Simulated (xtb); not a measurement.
**CH10N2Si2 (SMILES NC[SiH2]N[SiH3]): GFN0-xTB**

What is the electronic atomisation energy of CH10N2Si2 at GFN0-xTB? 

Program for the calculation: xtb 6.7.1.

9 further runs of the same task are left out: 9 set aside as unsound or not needed.

### Step 1. The structure to begin with

The species is CH10N2Si2 (15 atoms), meant as a singlet with charge 0. SMILES: `NC[SiH2]N[SiH3]`. The coordinates come from a GFN2-xTB relaxation. This is one conformer, not always the lowest.

Bond lengths: N1–C2 1.458 Å, C2–Si3 1.900 Å, Si3–N4 1.734 Å, N4–Si5 1.735 Å, N1–H6 1.014 Å, N1–H7 1.016 Å, C2–H8 1.092 Å, C2–H9 1.102 Å, Si3–H10 1.464 Å, Si3–H11 1.474 Å, N4–H12 1.006 Å, Si5–H13 1.468 Å, Si5–H14 1.464 Å, Si5–H15 1.463 Å. Some angles: N1–C2–Si3 110.4°, C2–Si3–N4 107.2°, Si3–N4–Si5 131.5°, N1–C2–H8 107.2°, N1–C2–H9 112.9°, Si3–C2–H8 109.8°, Si3–C2–H9 110.1°, C2–N1–H6 110.1°, C2–N1–H7 110.7°, C2–Si3–H10 111.8°.

### Step 2. Energy and forces at GFN0-xTB

Input file struc.xyz:

```xyz
15
CH10N2Si2
N     -1.73555000     1.67607000     1.13467000
C     -0.93476000     0.91865000     0.18001000
Si    -0.26418000    -0.66443000     0.98849000
N      0.76140000    -1.43950000    -0.17539000
Si     1.56430000    -0.82842000    -1.58628000
H     -1.16645000     1.94579000     1.92912000
H     -2.08855000     2.52845000     0.70988000
H     -1.58840000     0.65894000    -0.65515000
H     -0.10504000     1.50615000    -0.24639000
H     -1.34097000    -1.59074000     1.34375000
H      0.50740000    -0.30378000     2.19196000
H      1.03821000    -2.36859000     0.09327000
H      2.47055000     0.27214000    -1.23758000
H      0.56271000    -0.35203000    -2.54247000
H      2.31933000    -1.95871000    -2.12788000
```

Run with:

```console
$ xtb struc.xyz --json -c 0 --gfn 0 --grad --parallel 1 > out.txt
```

Standard output:

```text
* xtb version 6.7.1
[...]
          :  # basis functions                  52          :
[...]
          :  # electrons                        32          :
[...]
 Zeroth order Hamiltonian       ...        0 min,  0.000 sec (  8.794%)
[...]
         ::                     SUMMARY                     ::
         :::::::::::::::::::::::::::::::::::::::::::::::::::::
         :: total energy             -17.229785659811 Eh    ::
         :: gradient norm              0.028783301337 Eh/a0 ::
         :: HOMO-LUMO gap              5.293518664547 eV    ::
         ::.................................................::
         :: H0 energy                -17.183674436027 Eh    ::
         :: repulsion energy           0.203174254795 Eh    ::
         :: electrostat energy        -0.232084965087 Eh    ::
         :: -> Gsolv                   0.000000000000 Eh    ::
         ::    -> Gsasa                0.000000000000 Eh    ::
         ::    -> Gshift               0.000000000000 Eh    ::
         :: dispersion energy         -0.004368976155 Eh    ::
         :: short-range corr.         -0.012831537336 Eh    ::
         :: add. restraining           0.000000000000 Eh    ::
         :: total charge               0.000000000000 e     ::
         :::::::::::::::::::::::::::::::::::::::::::::::::::::
[...]
        16        2.0000           -0.4287848             -11.6678 (HOMO)
        17                         -0.2342516              -6.3743 (LUMO)
[...]
          | TOTAL ENERGY              -17.229785659811 Eh   |
          | GRADIENT NORM               0.028783301337 Eh/α |
          | HOMO-LUMO GAP               5.293518664547 eV   |
           -------------------------------------------------
[...]
```

Standard error:

```text
normal termination of xtb
```

Run time: 0.029 s. Hardware: 1 thread of Intel Xeon Platinum 8488C (Sapphire Rapids), shared host.

### Step 3. The C atom: a single-point energy at GFN0-xTB

Input file struc.tmol:

```
$coord
      0.000000000000      0.000000000000      0.000000000000  c
$end
```

Run the same way, it converges to -1.87986 Eh (log not shown).

### Step 4. The H atom: a single-point energy at GFN0-xTB

Input file input.xyz:

```xyz
1

H      0.000000     0.000000     0.000000
```

Run with:

```console
$ xtb input.xyz --gfn 0 -u 1 | tee out.txt
```

Standard output:

```text
* xtb version 6.7.1
[...]
          :  # basis functions                   2          :
[...]
          :  # electrons                         1          :
[...]
 Zeroth order Hamiltonian       ...        0 min,  0.000 sec ( 16.846%)
[...]
         ::                     SUMMARY                     ::
         :::::::::::::::::::::::::::::::::::::::::::::::::::::
         :: total energy              -0.438138811313 Eh    ::
         :: gradient norm              0.000000000000 Eh/a0 ::
         :: HOMO-LUMO gap              9.116254400000 eV    ::
         ::.................................................::
         :: H0 energy                 -0.438138811313 Eh    ::
         :: repulsion energy           0.000000000000 Eh    ::
         :: electrostat energy        -0.000000000000 Eh    ::
         :: -> Gsolv                   0.000000000000 Eh    ::
         ::    -> Gsasa                0.000000000000 Eh    ::
         ::    -> Gshift               0.000000000000 Eh    ::
         :: dispersion energy          0.000000000000 Eh    ::
         :: short-range corr.          0.000000000000 Eh    ::
         :: add. restraining           0.000000000000 Eh    ::
         :: total charge              -0.000000000000 e     ::
         :::::::::::::::::::::::::::::::::::::::::::::::::::::
[...]
         1        1.0000           -0.4381388             -11.9224 (HOMO)
         2                         -0.1031226              -2.8061 (LUMO)
[...]
          | TOTAL ENERGY               -0.438138811313 Eh   |
          | GRADIENT NORM               0.000000000000 Eh/α |
          | HOMO-LUMO GAP               9.116254400000 eV   |
           -------------------------------------------------
[...]
```

Standard error:

```text
normal termination of xtb
```

It took 0.025 s on 1 thread of Intel Xeon Platinum 8488C (Sapphire Rapids), shared host.

### Step 5. The N atom: a single-point energy at GFN0-xTB

Input file .CHRG:

```
0
```

Input file .UHF:

```
3
```

Input file mol.xyz:

```xyz
1
start
N      0.000000     0.000000     0.000000
```

Run the same way, it converges to -2.65700 Eh (log not shown).

### Step 6. The Si atom: a single-point energy at GFN0-xTB

Input file struc.tmol:

```
$coord
      0.000000000000      0.000000000000      0.000000000000  si
$end
```

Run the same way, it converges to -1.64860 Eh (log not shown).

### Step 7. Outcome

At GFN0-xTB:

```
                                quantity          value
                  molecule: total energy   -17.22979 Eh
                 molecule: dipole moment         1.49 D
                   molecule: HOMO energy      -11.67 eV
                   molecule: LUMO energy       -6.37 eV
                 molecule: HOMO–LUMO gap        5.29 eV
             molecule: dispersion energy  -11.47 kJ/mol
      molecule: largest force on an atom     0.779 eV/Å
molecule: mean polarisability (D4 model)     97.5 bohr³
                    C atom: total energy    -1.87986 Eh
                   C atom: dipole moment         0.00 D
     C atom: HOMO energy (partly filled)       -9.80 eV
                     C atom: LUMO energy       -9.80 eV
  C atom: mean polarisability (D4 model)     12.3 bohr³
                    H atom: total energy    -0.43814 Eh
                   H atom: dipole moment         0.00 D
     H atom: HOMO energy (partly filled)      -11.92 eV
  H atom: mean polarisability (D4 model)      5.0 bohr³
                    N atom: total energy    -2.65700 Eh
                   N atom: dipole moment         0.00 D
     N atom: HOMO energy (partly filled)      -11.54 eV
  N atom: mean polarisability (D4 model)      7.5 bohr³
                   Si atom: total energy    -1.64860 Eh
                  Si atom: dipole moment         0.00 D
    Si atom: HOMO energy (partly filled)       -8.28 eV
                    Si atom: LUMO energy       -8.28 eV
 Si atom: mean polarisability (D4 model)     38.9 bohr³
           electronic atomisation energy      64.146 eV
```

**Reading.** The method runs without spin polarisation, so open shells lack the exchange term that lowers high spin: such energies come out too high. The largest force (molecule) is 0.78 eV/Å: the shape isn't a stationary point for this species at this level. Taking the molecule apart into free atoms costs 64.15 eV (6189 kJ/mol), before zero-point energy and without spin-orbit coupling. Tight-binding and semi-empirical models aren't fitted to free atoms, so this value can be far from the true one.
